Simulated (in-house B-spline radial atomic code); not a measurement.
**Rg¹⁰⁹⁺: excited configurations in jj coupling**

How much energy does it take to promote electrons of Rg¹⁰⁹⁺ to other shells? Each configuration is solved by itself and compared with the reference.

Program: in-house B-spline radial atomic code version 1. Level of theory: Dirac-Hartree-Fock, average of configuration, Fermi nucleus, basis-set limit. These are calculated values, not measurements, unless marked.

## Step 1: Starting point

```
element       : roentgenium (Z = 111)
charge        : +109
electrons     : 2
configuration : 1s2
Hamiltonian   : Dirac-Coulomb
nucleus       : Fermi, rms radius 6.052 fm
```


The run's settings:

```ini
Z = 111
electrons = 2.0
configuration = 1s2
hamiltonian = dirac
method = hf
spin_polarised = False
nucleus = fermi
rms_radius = 6.0522139476378785
mass_number = 282
atomic_mass = 282.169343
speed_of_light = 137.035999084
```

This reference run was done before. Its total energy is -15321.975643 hartree, and its levels are (the highest eight at most):

| orbital | occupation | energy (eV) | <r> (bohr) |
| --- | --- | --- | --- |
| 1s1/2 | 2 | -207124.0 | 0.009940 |

## Step 2: 1s1 2s1

The settings differ from step 1 so:

```diff
@@ -2,3 +2,3 @@
 electrons = 2.0
-configuration = 1s2
+configuration = 1s1 2s1
 hamiltonian = dirac
```

From the run's result record (rounded, not every field):

```text
{
  "status": "converged",
  "iterations": 16,
  "energy [hartree]": {"total": -9720.96962068, "kinetic": 16214.1313649, "nuclear": -25965.3352154, "coulomb": 30.5598880479, "exact_exchange": -0.325658215211},
  "breit [hartree]": {"gaunt": 0.409238, "retardation": -0.2000139, "frequency_dependence": 0.02605239},
  "qed [hartree]": {"uehling": -13.27493, "wichmann_kroll": 0.8225582},
  "recoil [hartree]": 0.01889904,
  "orbitals [hartree, bohr; first row names the columns]": [
    ["name", "occ", "eps", "<r>"],
    ["1s1/2", 1.0, -7226.5647, 0.0096298],
    ["2s1/2", 1.0, -2464.1707, 0.039489]
  ],
  "sum_r [bohr^k]": {"-1": 234.2985, "1": 0.0491189, "2": 0.002036106},
  "energy_minus_base [hartree]": 5601.00602
}
```

Run time: 0.22 s. Hardware: 1 thread, shared host.

energy_minus_base is the energy less that of the reference run.

## Step 3: 1s1 5g-1

In configurations, a minus sign after the shell means j = l − 1/2 and a plus sign j = l + 1/2; the count of electrons follows.

The settings differ from step 2 so:

```diff
@@ -2,3 +2,3 @@
 electrons = 2.0
-configuration = 1s1 2s1
+configuration = 1s1 5g-1
 hamiltonian = dirac
```

Results of the run:

```text
{
  "status": "converged",
  "iterations": 3,
  "energy [hartree]": {"total": -7955.62550189, "kinetic": 12852.0163892, "nuclear": -20812.1590189, "coulomb": 4.51712788151, "exact_exchange": -8.7791775627e-08},
  "breit [hartree]": {"gaunt": 3.839473e-07, "retardation": -3.061018e-08, "frequency_dependence": 1.511615e-07},
  "qed [hartree]": {"uehling": -11.00997, "wichmann_kroll": 0.6919245},
  "recoil [hartree]": 0.01546694,
  "orbitals [hartree, bohr; first row names the columns]": [
    ["name", "occ", "eps", "<r>"],
    ["1s1/2", 1.0, -7705.9221, 0.0098872],
    ["5g7/2", 1.0, -245.18629, 0.24431]
  ],
  "sum_r [bohr^k]": {"-1": 187.8039, "1": 0.2541955, "2": 0.0654127},
  "energy_minus_base [hartree]": 7366.35014
}
```

Wall time 0.09 s (1 thread, shared host).

## Step 4: 1s1 4f-1

The settings differ from step 3 so:

```diff
@@ -2,3 +2,3 @@
 electrons = 2.0
-configuration = 1s1 5g-1
+configuration = 1s1 4f-1
 hamiltonian = dirac
```

Results of the run:

```text
{
  "status": "converged",
  "iterations": 5,
  "energy [hartree]": {"total": -8097.80126832, "kinetic": 13006.8972005, "nuclear": -21111.9160195, "coulomb": 7.21757376126, "exact_exchange": -2.31078644042e-05},
  "breit [hartree]": {"gaunt": 9.705394e-05, "retardation": -8.35982e-06, "frequency_dependence": 3.327804e-05},
  "qed [hartree]": {"uehling": -11.00997, "wichmann_kroll": 0.6919248},
  "recoil [hartree]": 0.01574335,
  "orbitals [hartree, bohr; first row names the columns]": [
    ["name", "occ", "eps", "<r>"],
    ["1s1/2", 1.0, -7703.2217, 0.0098872],
    ["4f5/2", 1.0, -387.36206, 0.15706]
  ],
  "sum_r [bohr^k]": {"-1": 190.5044, "1": 0.1669451, "2": 0.02769376},
  "energy_minus_base [hartree]": 7224.17437
}
```

Run time: 0.12 s. Hardware: 1 thread, shared host.

## Step 5: Configuration 1s1 4s1

The settings differ from step 4 so:

```diff
@@ -2,3 +2,3 @@
 electrons = 2.0
-configuration = 1s1 4f-1
+configuration = 1s1 4s1
 hamiltonian = dirac
```

Results of the run:

```text
{
  "status": "converged",
  "iterations": 14,
  "energy [hartree]": {"total": -8162.19226973, "kinetic": 13271.3446508, "nuclear": -21441.5258047, "coulomb": 8.10380520381, "exact_exchange": -0.11492102331},
  "breit [hartree]": {"gaunt": 0.07400895, "retardation": -0.02264621, "frequency_dependence": 0.005289455},
  "qed [hartree]": {"uehling": -11.27736, "wichmann_kroll": 0.7070112},
  "recoil [hartree]": 0.01586854,
  "orbitals [hartree, bohr; first row names the columns]": [
    ["name", "occ", "eps", "<r>"],
    ["1s1/2", 1.0, -7675.8503, 0.010385],
    ["4s1/2", 1.0, -478.35312, 0.18003]
  ],
  "sum_r [bohr^k]": {"-1": 193.4823, "1": 0.1904097, "2": 0.03723812},
  "energy_minus_base [hartree]": 7159.78337
}
```

Wall time 0.17 s (1 thread, shared host).

## Step 6: Configuration 1s1 5p+1

The settings differ from step 5 so:

```diff
@@ -2,3 +2,3 @@
 electrons = 2.0
-configuration = 1s1 4s1
+configuration = 1s1 5p+1
 hamiltonian = dirac
```

Results of the run:

```text
{
  "status": "converged",
  "iterations": 5,
  "energy [hartree]": {"total": -7964.43650517, "kinetic": 12880.2370621, "nuclear": -20849.4253717, "coulomb": 4.80096285801, "exact_exchange": -0.0491584846087},
  "breit [hartree]": {"gaunt": 0.07626136, "retardation": -0.02311071, "frequency_dependence": -0.01876169},
  "qed [hartree]": {"uehling": -11.011, "wichmann_kroll": 0.6920987},
  "recoil [hartree]": 0.01541993,
  "orbitals [hartree, bohr; first row names the columns]": [
    ["name", "occ", "eps", "<r>"],
    ["1s1/2", 1.0, -7705.6874, 0.0098874],
    ["5p3/2", 1.0, -253.99729, 0.31375]
  ],
  "sum_r [bohr^k]": {"-1": 188.1396, "1": 0.3236348, "2": 0.1115882},
  "energy_minus_base [hartree]": 7357.53914
}
```

It took 0.12 s on 1 thread, shared host.

## Step 7: The excitation energies

| net move | configuration | energy above the reference (eV) | largest <r> (bohr) |
| --- | --- | --- | --- |
| 1s → 2s | 1s1 2s1 | 152411.1 | 0.0395 |
| 1s → 4s | 1s1 4s1 | 194827.6 | 0.180 |
| 1s → 4f5/2 | 1s1 4f-1 | 196579.8 | 0.157 |
| 1s → 5p3/2 | 1s1 5p+1 | 200208.8 | 0.314 |
| 1s → 5g7/2 | 1s1 5g-1 | 200448.6 | 0.244 |

What this shows: At the bottom stands 1s → 2s (152411.1 eV), at the top 1s → 5g7/2 (200448.6 eV). Two partly filled shells share a symmetry and can mix in the average, which may lower the energy, for: 1s → 2s; 1s → 4s. These are averages over configurations, without correlation, not spectroscopic levels.
